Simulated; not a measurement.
# CH8OSSi: the cost of one run

Program: an electronic-structure code, Gaussian basis. Level of theory: PBE0-D4, def2-SVP first, then def2-TZVP. These are calculated values, not measurements.

152 further runs of the same task are left out: 152 set aside as unsound or not needed.

## Step 1: The system as given

The guess: 12 atoms, charge 0, spin multiplicity 1.

Atoms are counted from 1 here; the program's logs count them from 0.

Bond lengths: Si1–S2 2.382 Å, Si1–O3 1.608 Å, Si1–H5 1.446 Å, Si1–H6 1.469 Å, S2–H7 1.582 Å, S2–H9 1.327 Å, O3–C4 1.394 Å, C4–H10 1.093 Å, C4–H11 1.091 Å, C4–H12 1.093 Å. Angles: S2–Si1–O3 114.5°, S2–Si1–H5 105.4°, S2–Si1–H6 93.5°, O3–Si1–H5 133.5°, O3–Si1–H6 92.9°, H5–Si1–H6 108.0°, Si1–S2–H7 65.6°, Si1–S2–H9 94.4°, H7–S2–H9 90.8°, Si1–O3–C4 132.9°, O3–C4–H10 109.1°, O3–C4–H11 108.5°, O3–C4–H12 111.2°, H10–C4–H11 109.3°, H10–C4–H12 108.9°, H11–C4–H12 109.7°.

Coordinates:

| atom | x (Å) | y (Å) | z (Å) |
| --- | --- | --- | --- |
| Si1 | 0.4748 | -0.8630 | -0.5714 |
| S2 | -0.5860 | -2.2874 | 1.0164 |
| O3 | -0.3255 | 0.4952 | -0.8886 |
| C4 | -0.2077 | 1.7995 | -0.4103 |
| H5 | 1.8804 | -1.1983 | -0.5093 |
| H6 | -0.1085 | -1.5635 | -1.7240 |
| H7 | 0.2247 | -1.0886 | 1.6549 |
| H8 | 0.8903 | -0.1541 | 1.2531 |
| H9 | -1.7058 | -1.5773 | 1.0591 |
| H10 | 0.4669 | 2.3602 | -1.0619 |
| H11 | -1.1942 | 2.2651 | -0.4257 |
| H12 | 0.1905 | 1.8122 | 0.6077 |

Distances that are to change: Si1–H8 2.00 Å, S2–H7 1.58 Å, Si1–S2 2.38 Å, H7–H8 1.22 Å.

## Step 2: Relaxing the guess with the reacting distances held

Input file hold/in.yaml:

```yaml
crystal:
  periodic: [false, false, false]
  atoms:
    - {symbol: Si, position_ang: [0.474800, -0.863000, -0.571400]}
    - {symbol: S, position_ang: [-0.586000, -2.287400, 1.016400]}
    - {symbol: O, position_ang: [-0.325500, 0.495200, -0.888600]}
    - {symbol: C, position_ang: [-0.207700, 1.799500, -0.410300]}
    - {symbol: H, position_ang: [1.880400, -1.198300, -0.509300]}
    - {symbol: H, position_ang: [-0.108500, -1.563500, -1.724000]}
    - {symbol: H, position_ang: [0.224700, -1.088600, 1.654900]}
    - {symbol: H, position_ang: [0.890300, -0.154100, 1.253100]}
    - {symbol: H, position_ang: [-1.705800, -1.577300, 1.059100]}
    - {symbol: H, position_ang: [0.466900, 2.360200, -1.061900]}
    - {symbol: H, position_ang: [-1.194200, 2.265100, -0.425700]}
    - {symbol: H, position_ang: [0.190500, 1.812200, 0.607700]}
basis:
  gaussian: {orbitals: def2-SVP}
hamiltonian: {xc: pbe0, dispersion: d4}
relax: {f_tol: 0.04, max_steps: 150, escape_saddle: false, constraints: [{distance: [0, 7]}, {distance: [1, 6]}, {distance: [0, 1]}, {distance: [6, 7]}]}
```

Started as:

```sh
dft run in.yaml --threads 4 --pin off --events-out ev --progress --plain --max-ram 9574MiB
```

**Question.** How long does this run take on 4 threads of Intel Xeon Platinum 8488C, shared host?

About 9.5 s.
